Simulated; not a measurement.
# Mn3B4: one candidate of a structure search, part 3 of 3

Aim: relax a trial structure of Mn3B4 and see where it ends.

DFT PBE, scalar-relativistic, plane waves, PAW. Earlier steps stand in the parts before.

**4. Full relaxation**

The end of the coarse run is made exact in the group found at a tolerance of 0.06 Å and reduced to its primitive cell.

Input file input.yaml:

```yaml
crystal:
  lattice:
    - [6.7297152945, 0.0, 0.0]
    - [-3.3648576473, 5.8281044053, 0.0]
    - [0.0, 0.0, 3.0296211689]
  atoms:
    - { symbol: Mn, position: [0.5, 0.0, 0.0], spin: 3.18 }
    - { symbol: Mn, position: [0.0, 0.5, 0.0], spin: 3.18 }
    - { symbol: Mn, position: [0.5, 0.5, 0.0], spin: 3.18 }
    - { symbol: B, position: [0.0, 0.0, 0.7506222816] }
    - { symbol: B, position: [0.0, 0.0, 0.2493777184] }
    - { symbol: B, position: [0.3333333333, 0.6666666667, 0.0], spin: -0.28 }
    - { symbol: B, position: [0.6666666667, 0.3333333333, 0.0], spin: -0.28 }
basis:
  ecutwfc: 420
kpoints:
  mp_grid: { grid: [6, 6, 12] }
hamiltonian:
  xc: pbe
scf:
  occupations: { method: gaussian, width: 0.1 }
output:
  forces: true
  stress: true
  eigenvalues: true
  populations: true
magnetization:
  spin_polarized: true
relax:
  adjacent_minimum: "off"
  f_tol: 0.01
  max_steps: 80
  cell: { stress_tol: 0.05 }
```

Started as:

```
dft run input.yaml --threads 1 --pin off --max-ram 2560MiB --backend cpu --events-out ev --progress --plain --runs-dir out
```

Log:

```text
Warning: RAYON_NUM_THREADS=1 ignored (pool sized by the plan → 1); use --threads N
Engine: dft, aarch64-unknown-linux-gnu
Pseudopotentials: kind: paw
Pseudopotential: Mn, paw, valence charge 15, recommended cutoff 420 eV (normal), Mn.paw
Pseudopotential: B, paw, valence charge 3, recommended cutoff 420 eV (normal), B.paw
Functional definition: PBE
  parameter kappa = 0.804
  parameter beta = 0.06672455060314922
  exchange = pbe_x(kappa = kappa, mu = beta*pi^2/3)
  correlation = pbe_c(beta = beta)
Crystal: 7 atoms, lattice volume = 118.826 Å³
Basis set: ecut = 420 eV, 2315 PW (Γ), exchange–correlation on 90×90×48 points (8 copies of the dense FFT grid, shifted against one another)
Bands: 41, of which v1, the nominal top of the filled ones, is band 29 counted from 1 (28 counted from 0)
Symmetry: 24 space group operations
Space group: P6/mmm (ITA 191), of the structure as read, at distance tolerance 4.9e-5 Å
Magnetic group: BNS 191.233 (UNI 1463), of the structure as read, at distance tolerance 4.9e-5 Å
k-points: 49 of 432
Non-local potential: Mn, projectors of the file, l = 0: 3, l = 1: 2, l = 2: 3, l = 3: 1
Non-local potential: B, projectors of the file, l = 0: 2, l = 1: 2, l = 2: 1
PAW form: soft (Blöchl's): semilocal exchange-correlation on the pseudo side does not see the compensation charge
PAW one-centre angular grid: Mn, 590 points (default); XC on 64 Gauss nodes
PAW one-centre angular grid: B, 110 points (default); XC on 64 Gauss nodes
Starting moments: Σ|m| = 10.1 μB on 5 of 7 sites
Initial wavefunctions: pseudopotential atomic-orbital guess
Functional: x = pbe(κ = 0.804, μ = 0.2195149727645171), c = pbe(β = 0.06672455060314922)
SCF iter   1: F=—  HF=-12305.042093 eV  |F-HF|=—  |Δ(HF+E_count)|=         —  Δρ=5.54e-2 (↑4.22e-2 ↓5.54e-2)  dr2=1.61e1  dr2_m=8.37e-1  M=9.542 μB ∫|m|=10.541 μB  β_m=0.30  ethr=3.10e-3  ⟨swp⟩=5.7  Hψ=15198  notcnv=0
Mixer restart at iter 1: flushing history
preconditioner: auto → Kerker (q_TF=auto, 2.414 Å⁻¹)  [metal: Δε(μ)=0.008 eV  Ē_g=5.674 eV  σ=0.100 eV  W_gap=0.05  n_scr=32 (ndim 8)  ℏωp=19.6 eV  f_vac=0.000  D(μ)=4.25/eV (n_scr^D=32)]
spin=Collinear: Kerker preconditioning applied to the charge; magnetization (m = ρ↑ − ρ↓) channel mixes plain (no charge-response kernel on spin).
SCF iter   2: F=—  HF=-12306.363146 eV  |F-HF|=—  |Δ(HF+E_count)|=    1.32e0  Δρ=3.85e-2 (↑3.47e-2 ↓3.85e-2)  dr2=6.18e0  dr2_m=5.91e-1  M=9.554 μB ∫|m|=10.784 μB  β_m=0.57  ethr=3.10e-3  ⟨swp⟩=2.2  Hψ=7283  notcnv=0  defer=295
SCF iter   3: F=—  HF=-12309.775089 eV  |F-HF|=—  |Δ(HF+E_count)|=    3.41e0  Δρ=1.37e-2 (↑1.08e-2 ↓1.37e-2)  dr2=1.11e0  dr2_m=2.33e-2  M=9.325 μB ∫|m|=11.156 μB  β_m=0.60  ethr=3.10e-3  ⟨swp⟩=3.1  Hψ=8130  notcnv=0  defer=288
SCF iter   4: F=—  HF=-12309.693611 eV  |F-HF|=—  |Δ(HF+E_count)|=   8.15e-2  Δρ=9.94e-3 (↑9.94e-3 ↓7.75e-3)  dr2=6.84e-1  dr2_m=1.47e-2  M=9.305 μB ∫|m|=11.315 μB  β_m=0.71  ethr=1.95e-3  ⟨swp⟩=2.8  Hψ=7346  notcnv=0  defer=293
SCF iter   5: F=—  HF=-12309.645501 eV  |F-HF|=—  |Δ(HF+E_count)|=   4.81e-2  Δρ=2.87e-3 (↑2.87e-3 ↓2.54e-3)  dr2=3.33e-2  dr2_m=4.93e-4  M=9.213 μB ∫|m|=11.407 μB  β_m=0.86  ethr=1.20e-3  ⟨swp⟩=2.6  Hψ=6259  notcnv=0  defer=294
SCF iter   6: F=—  HF=-12309.662526 eV  |F-HF|=—  |Δ(HF+E_count)|=         —  Δρ=8.26e-4 (↑7.65e-4 ↓8.26e-4)  dr2=3.54e-3  dr2_m=1.33e-4  M=9.243 μB ∫|m|=11.442 μB  β_m=0.86  ethr=5.85e-5  ⟨swp⟩=2.2  Hψ=7146  notcnv=0  defer=293
Mixer restart at iter 6: flushing history
SCF iter   7: F=—  HF=-12309.663347 eV  |F-HF|=—  |Δ(HF+E_count)|=   8.21e-4  Δρ=5.16e-4 (↑4.98e-4 ↓5.16e-4)  dr2=1.37e-3  dr2_m=1.30e-5  M=9.247 μB ∫|m|=11.448 μB  β_m=0.93  ethr=6.20e-6  ⟨swp⟩=1.5  Hψ=4431  notcnv=0  defer=292
SCF iter   8: F=—  HF=-12309.664125 eV  |F-HF|=—  |Δ(HF+E_count)|=   7.79e-4  Δρ=9.59e-4 (↑9.59e-4 ↓2.43e-4)  dr2=1.32e-3  dr2_m=1.65e-4  M=9.259 μB ∫|m|=11.464 μB  β_m=0.71  ethr=2.41e-6  ⟨swp⟩=2.0  Hψ=7033  notcnv=0  defer=293
SCF iter   9: F=—  HF=-12309.663855 eV  |F-HF|=—  |Δ(HF+E_count)|=   2.70e-4  Δρ=1.07e-4 (↑1.07e-4 ↓8.59e-5)  dr2=5.74e-5  dr2_m=2.93e-6  M=9.257 μB ∫|m|=11.462 μB  β_m=0.86  ethr=2.31e-6  ⟨swp⟩=2.3  Hψ=5664  notcnv=0  defer=292
SCF iter  10: F=—  HF=-12309.663879 eV  |F-HF|=—  |Δ(HF+E_count)|=   2.39e-5  Δρ=4.21e-5 (↑3.21e-5 ↓4.21e-5)  dr2=7.72e-6  dr2_m=9.49e-8  M=9.258 μB ∫|m|=11.461 μB  β_m=0.93  ethr=1.01e-7  ⟨swp⟩=2.0  Hψ=5563  notcnv=0  defer=292
SCF iter  11: F=—  HF=-12309.663883 eV  |F-HF|=—  |Δ(HF+E_count)|=   3.82e-6  Δρ=8.14e-6 (↑6.58e-6 ↓8.14e-6)  dr2=2.47e-7  dr2_m=2.38e-8  M=9.258 μB ∫|m|=11.460 μB  β_m=0.96  ethr=1.35e-8  ⟨swp⟩=2.0  Hψ=5495  notcnv=0  defer=292
SCF iter  12: F=—  HF=-12309.663883 eV  |F-HF|=—  |Δ(HF+E_count)|=   1.25e-7  Δρ=5.96e-6 (↑5.96e-6 ↓2.15e-6)  dr2=9.99e-8  dr2_m=6.99e-9  M=9.258 μB ∫|m|=11.460 μB  β_m=0.98  ethr=4.33e-10  ⟨swp⟩=2.0  Hψ=5610  notcnv=0  defer=292
SCF iter  13: F=-12309.663883 eV  HF=-12309.663883 eV  |F-HF|=2.45e-8  |Δ(HF+E_count)|=   9.13e-9  Δρ=2.60e-6 (↑1.28e-6 ↓2.60e-6)  dr2=3.00e-8  dr2_m=7.01e-10  M=9.258 μB ∫|m|=11.460 μB  ethr=1.75e-10  ⟨swp⟩=9.5  Hψ=18499  notcnv=0
SCF 1 converged in 13 iterations: F = -12309.663883 eV  dr2 = 3.00e-8
relax step   1: F+E_penalty+E_count = -12309.66388293 eV  Δ(F+E_penalty+E_count) = +0.000e0 eV  max|allowed force component| = 5.436e-2 eV/Å  Δτ_max = 0.0000 Å  P = -0.687 GPa  Ω = 118.826 Å³  (13 SCF iters, dr2 threshold 1.00e-7 eV, accepted)
[... 20 lines left out ...]
relax step   2: F+E_penalty+E_count = -12309.66694615 eV  Δ(F+E_penalty+E_count) = -3.063e-3 eV  max|allowed force component| = 3.347e-3 eV/Å  Δτ_max = 0.0003 Å  P = -0.304 GPa  Ω = 118.145 Å³  energy of the carried Pulay correction = +3.726e-4 eV  (10 SCF iters, dr2 threshold 7.00e-7 eV, accepted)
[... 13 lines left out ...]
relax step   3: F+E_penalty+E_count = -12309.66780773 eV  Δ(F+E_penalty+E_count) = -8.616e-4 eV  max|allowed force component| = 1.238e-2 eV/Å  Δτ_max = 0.0001 Å  P = -0.014 GPa  Ω = 117.614 Å³  energy of the carried Pulay correction = +6.644e-4 eV  (8 SCF iters, dr2 threshold 4.99e-7 eV, accepted)
[... 12 lines left out ...]
relax step   4: F+E_penalty+E_count = -12309.66784049 eV  Δ(F+E_penalty+E_count) = -3.276e-5 eV  max|allowed force component| = 2.404e-3 eV/Å  Δτ_max = 0.0001 Å  P = -0.009 GPa  Ω = 117.585 Å³  energy of the carried Pulay correction = +6.809e-4 eV  (8 SCF iters, dr2 threshold 9.58e-9 eV, accepted)
[... 11 lines left out ...]
relax step   5: F+E_penalty+E_count = -12309.66720212 eV  Δ(F+E_penalty+E_count) = +6.384e-4 eV  max|allowed force component| = 2.411e-3 eV/Å  Δτ_max = 0.0000 Å  P = -0.015 GPa  Ω = 117.585 Å³  stress off target by 2.82e-2 GPa  SCF on the basis re-selected at this cell (its energy is not comparable with the rows above)  (8 SCF iters)
basis re-selected at this cell: Δ(F+E_penalty+E_count) = +6.384e-4 eV, ΔP = -0.006 GPa vs the last step (what re-selecting the basis moved, of the pressure what is left beyond the Pulay correction that the steps carried, after the strain that the cell walked since its last selection, with what the two solves' SCF thresholds leave and, on support functions, any second-order correction that the steps lacked; it is no measure of the basis error at this ecutwfc). This SCF's stress stands 2.82e-2 GPa from its target on what of the cell is left free (relax.cell.stress_tol is 5.00e-2 GPa) and its largest allowed force component is 2.41e-3 eV/Å (relax.f_tol is 1.00e-2 eV/Å): within both
SCF converged after 8 iterations
Magnetization: 9.1930 μB (33.0965 up, 23.9035 down)
Absolute magnetization: 11.3750 μB (∫|ρ↑−ρ↓|, with the PAW one-centre terms)
Spin contamination: 0.7778 ħ² per cell (⟨S²⟩ above its minimum at these occupations)
Per-site moments (μB) at R_I (Å): [(2.8032688882947965, 0.7994606205067636), (2.8032688882947943, 0.7994606205067635), (2.8032688882947943, 0.799460620506764), (-0.024943519924285774, 0.6195042453185439), (-0.024943519924285756, 0.6195042453185439), (-0.2510551091422382, 0.7994606205067636), (-0.2510551091422382, 0.7994606205067635)]
Free energy (F): -12309.667202 eV
Harris-Foulkes:  -12309.667202 eV  (|F-HF|=5.46e-12)
Internal energy: -12309.646278 eV  (E = F + TS)
E sigma→0 (E₀):  -12309.656740 eV
Entropy (-TS):   -0.020925 eV (-2.989 meV/atom)
Fermi energy:    5.982660 eV
--- Per-component energies (eV) ---
  E_band       = -1092.419733
  E_kinetic    = 1082.029580
  E_local      = -8568.299335  (includes V_loc(G=0)·N_el)
  E_nonlocal   = 797.882017
  E_hartree    = 3545.056297
  E_xc         = -454.800102
  E_vxc        = -568.776535  (∫ρ·V_xc dr)
  E_paw        = -4226.399017  (= ΣΔE_a)
  E_vpaw       = -925.367909  (= ΣTr[D̂ρ^β])
  E_aug_tail   = -0.000040  (compensation charges beyond the density's cutoff)
  E_ewald      = -4485.115677
  E_smearing   = -0.020925  (= −TS)
  E_closure    = -0.000000  (closes the sum)
  Σ components = -12309.667202   (vs F -12309.667202, Δ=0.00e0)
--- Forces (eV/Å), atoms counted from 1 ---
  atom   1  Mn    -0.00000000     0.00000000     0.00000000
  atom   2  Mn    -0.00000000     0.00000000     0.00000000
  atom   3  Mn     0.00000000     0.00000000     0.00000000
  atom   4  B     -0.00000000    -0.00000000    -0.00241108
  atom   5  B      0.00000000     0.00000000     0.00241108
  atom   6  B     -0.00000000    -0.00000000     0.00000000
  atom   7  B      0.00000000     0.00000000    -0.00000000
  max |Σ_I F_I| component: 1.79e-17 eV/Å
--- Stress (GPa, compression-positive) ---
       -0.028211       0.000000      -0.000000
       -0.000000      -0.028211      -0.000000
        0.000000      -0.000000       0.010969
  P = ⅓ Tr σ = -0.0152 GPa (-0.152 kbar)
--- Band table (eV; the first three rows and the last of 98) ---
  k-point 0 ↑: bands = ["-74.7242", "-74.7230", "-74.7230", "-43.6644", "-43.6644", "-43.6579", "-43.5049", "-43.5032", "-43.5032", "-43.2715", "-43.2536", "-43.2536", "-3.0765", "-1.8243", "0.3294", "1.7273", "1.7273", "2.9713", "3.1887", "3.2938", "3.2938", "3.3682", "3.3682", "3.6149", "3.8315", "3.8315", "4.0111", "4.2385", "4.2385", "4.3951", "4.4278", "4.4278", "4.6297", "5.5161", "5.5161", "6.6321", "6.6321", "10.3039", "12.5029", "12.5029", "12.5252"]
[... 3 lines left out ...]
--- Relaxed structure (4 steps of the walk, 4 accepted, 1 SCFs on fresh bases) ---
  F+E_penalty+E_count = -12309.66720212 eV   max|allowed force component| = 2.411e-3 eV/Å   (the final SCF, on the basis selected at the relaxed cell)
  cell:  # Å, volume = 117.5846 Å³
    - [6.713728064815786, 2.8799140636924246e-11, -4.329968764326412e-30]
    - [-3.3568640324328336, 5.81425905821661, -8.742218140641087e-19]
    - [2.571481872449631e-34, -4.544463739885577e-19, 3.0122586558446884]
  atoms:
    - { symbol: Mn, position: [0.5, 1.997938772982053e-40, 2.5561945868140118e-21] }
    - { symbol: Mn, position: [-5.571076995359725e-39, 0.49999999999999994, 2.5561945868139877e-21] }
    - { symbol: Mn, position: [0.5, 0.49999999999999994, 2.5561945868139877e-21] }
    - { symbol: B, position: [4.405899013917518e-22, 8.811798027776657e-22, 0.7507138919518912] }
    - { symbol: B, position: [-4.40589901392444e-22, -8.811798027787009e-22, 0.249286108048109] }
    - { symbol: B, position: [0.33333333333333326, 0.6666666666666667, 2.556194586814084e-21] }
    - { symbol: B, position: [0.6666666666666669, 0.3333333333333333, 2.5561945868138673e-21] }
--- Löwdin populations: 7 sites ---
  site symbol       q [e]    m [muB]
     0     Mn     14.2126     3.5491
     1     Mn     14.2126     3.5491
     2     Mn     14.2126     3.5491
     3      B      3.2441    -0.1470
     4      B      3.2441    -0.1470
     5      B      3.8321    -0.5954
     6      B      3.8321    -0.5954
  spilling = 0.003678 (of n_electrons = 57.000000)
```

It took 5.2 min on 1 thread of Arm Neoverse N1, shared host; peak memory 0.64 GiB.

The steps of the relaxation:

```csv
step,energy from step 1 (eV/cell),largest force component (eV/Å),pressure (GPa),volume (Å³)
1,0.0000,0.0544,-0.69,118.83
2,-0.0031,0.0033,-0.30,118.15
3,-0.0039,0.0124,-0.01,117.61
4,-0.0040,0.0024,-0.01,117.58
5,-0.0033,0.0024,-0.02,117.58
```

Step 1 is the start. Step 5 repeats the geometry before it on a plane-wave basis chosen anew for that cell, so its energy need not be comparable with the rows above.

|  | before | after | change |
| --- | --- | --- | --- |
| a (Å) | 6.730 | 6.714 | -0.2 % |
| b (Å) | 6.730 | 6.714 | -0.2 % |
| c (Å) | 3.030 | 3.012 | -0.6 % |
| volume (Å³/atom) | 16.98 | 16.80 | -1.0 % |
| shortest distance (Å) | 1.511 | 1.502 | -0.6 % |
| space group (0.01 Å) | P6/mmm | P6/mmm | same |

Forces and stress were held to the start's 24 operations: a distortion of lower symmetry was not tested.

Per atom:

| atom | moment in the atom's sphere (μB) | Löwdin electrons |
| --- | --- | --- |
| Mn1 | 2.80 | 14.21 |
| Mn2 | 2.80 | 14.21 |
| Mn3 | 2.80 | 14.21 |
| B4 | -0.02 | 3.24 |
| B5 | -0.02 | 3.24 |
| B6 | -0.25 | 3.83 |
| B7 | -0.25 | 3.83 |

The Löwdin counts miss 0.21 of the 57 electrons, which the atomic orbitals do not span, so they are no charges.

**5. A further run, with the input changed**

Input file input.yaml:

```yaml
crystal:
  lattice:
    - [6.7137280648, 0.0, 0.0]
    - [-3.3568640324, 5.8142590582, 0.0]
    - [0.0, 0.0, 3.0122586558]
  atoms:
    - { symbol: Mn, position: [0.5, 0.0, 0.0], spin: 3.18 }
    - { symbol: Mn, position: [0.0, 0.5, 0.0], spin: 3.18 }
    - { symbol: Mn, position: [0.5, 0.5, 0.0], spin: 3.18 }
    - { symbol: B, position: [0.0, 0.0, 0.750713892] }
    - { symbol: B, position: [0.0, 0.0, 0.249286108] }
    - { symbol: B, position: [0.3333333333, 0.6666666667, 0.0], spin: -0.28 }
    - { symbol: B, position: [0.6666666667, 0.3333333333, 0.0], spin: -0.28 }
basis:
  ecutwfc: 420
kpoints:
  mp_grid: { grid: [6, 6, 12] }
hamiltonian:
  xc: pbe
scf:
  occupations: { method: gaussian, width: 0.1 }
  max_iter: 75
output:
  forces: true
  eigenvalues: true
  stress: true
magnetization:
  spin_polarized: true
total_charge: 10
```

Started as:

```
dft run input.yaml --threads 1 --pin off --max-ram 2560MiB --backend cpu --events-out ev --progress --plain --runs-dir out
```

Log, shortened:

```text
Warning: RAYON_NUM_THREADS=1 ignored (pool sized by the plan → 1); use --threads N
[...]
[... 4 set-up lines as earlier in the session ...]
[...]
Crystal: 7 atoms, lattice volume = 117.585 Å³
Basis set: ecut = 420 eV, 2243 PW (Γ), exchange–correlation on 90×90×48 points (8 copies of the dense FFT grid, shifted against one another)
[...]
WARN: an SCF from ferrimagnetic starting moments (-3.91, 3.91, 3.91, 0.00, 0.00, -0.28, -0.28 Bohr magnetons, atom by atom) was not made, by what the run has read of turns of its moments that order reads lower: the deck asks for what bars it, or types moments that do [...]
  atom   1  Mn     0.00000000     0.00000000     0.00000000
  atom   2  Mn     0.00000000     0.00000000     0.00000000
  atom   3  Mn     0.00000000     0.00000000     0.00000000
  atom   4  B      0.00000000    -0.00000000    -1.00613624
  atom   5  B     -0.00000000    -0.00000000     1.00613624
  atom   6  B     -0.00000000    -0.00000000     0.00000000
  atom   7  B      0.00000000     0.00000000     0.00000000
[...]
--- Stress (GPa, compression-positive) ---
       55.203272       0.000000       0.000000
        0.000000      55.203272       0.000000
        0.000000       0.000000      67.037173
  P = ⅓ Tr σ = 59.1479 GPa (591.479 kbar)
--- Band table (eV; the first three rows and the last of 98) ---
[...]
```

Caution: the run may have ended on a state that is not the lowest.

Run time: 4.8 min. Hardware: 1 thread of Arm Neoverse N1, shared host; peak memory 0.71 GiB.

**6. A look at that input**

This run ends as converged, with warnings (negative dielectric reading, other magnetic order). It gives a pressure of 59 GPa, far from the sound run.

The suspect setting: total_charge is 10. The typed charge changes the electron count, so this is no longer the system that was meant.

The way back: delete total_charge (the default then holds).

| run | ending | energy change | pressure (GPa) | gap (eV) | abs. moment (μB) | force (eV/Å) | cycles | time |
| --- | --- | --- | --- | --- | --- | --- | --- | --- |
| step 4 | converged | - | 0.0 | 0.00 | 11.38 | 0.00 | - | 5.2 min |
| altered | converged | not comparable | 59.1 | 0.00 | 12.75 | 1.01 | 7 | 4.8 min |

Total energies don't compare across a change of charge; the pressure goes from 0.0 to 59.1 GPa, the absolute moment goes from 11.38 to 12.75 μB and the largest force goes from 0.00 to 1.01 eV/Å. A charged periodic cell is neutralised by a uniform background, so its energy and pressure also depend on the cell's size.

**7. Outcome**

What follows sums up all 3 parts. Changes of volume or cell count from the first structure of part 1.

```
                              quantity                                                                       value
symmetry at the end (tolerance 0.05 Å)                                                space group P6/mmm (No. 191)
                     conventional cell  a = 6.714 Å, b = 6.714 Å, c = 3.012 Å, α = 90.00°, β = 90.00°, γ = 120.00°
                                volume                                                               16.80 Å³/atom
              energy over the elements                                                               +1.51 eV/atom
                       gap on the mesh                                                                none (metal)
                          total moment                                                                9.19 μB/cell
```

In words: The space group P6/mmm (No. 191) is kept, and the volume per atom grows by 63.8 % from the first guess. The formation energy is positive, so the separate elements lie lower. No finished test with a distortion of lower symmetry is shown, so the end may be a saddle point. Other magnetic orders were not searched.
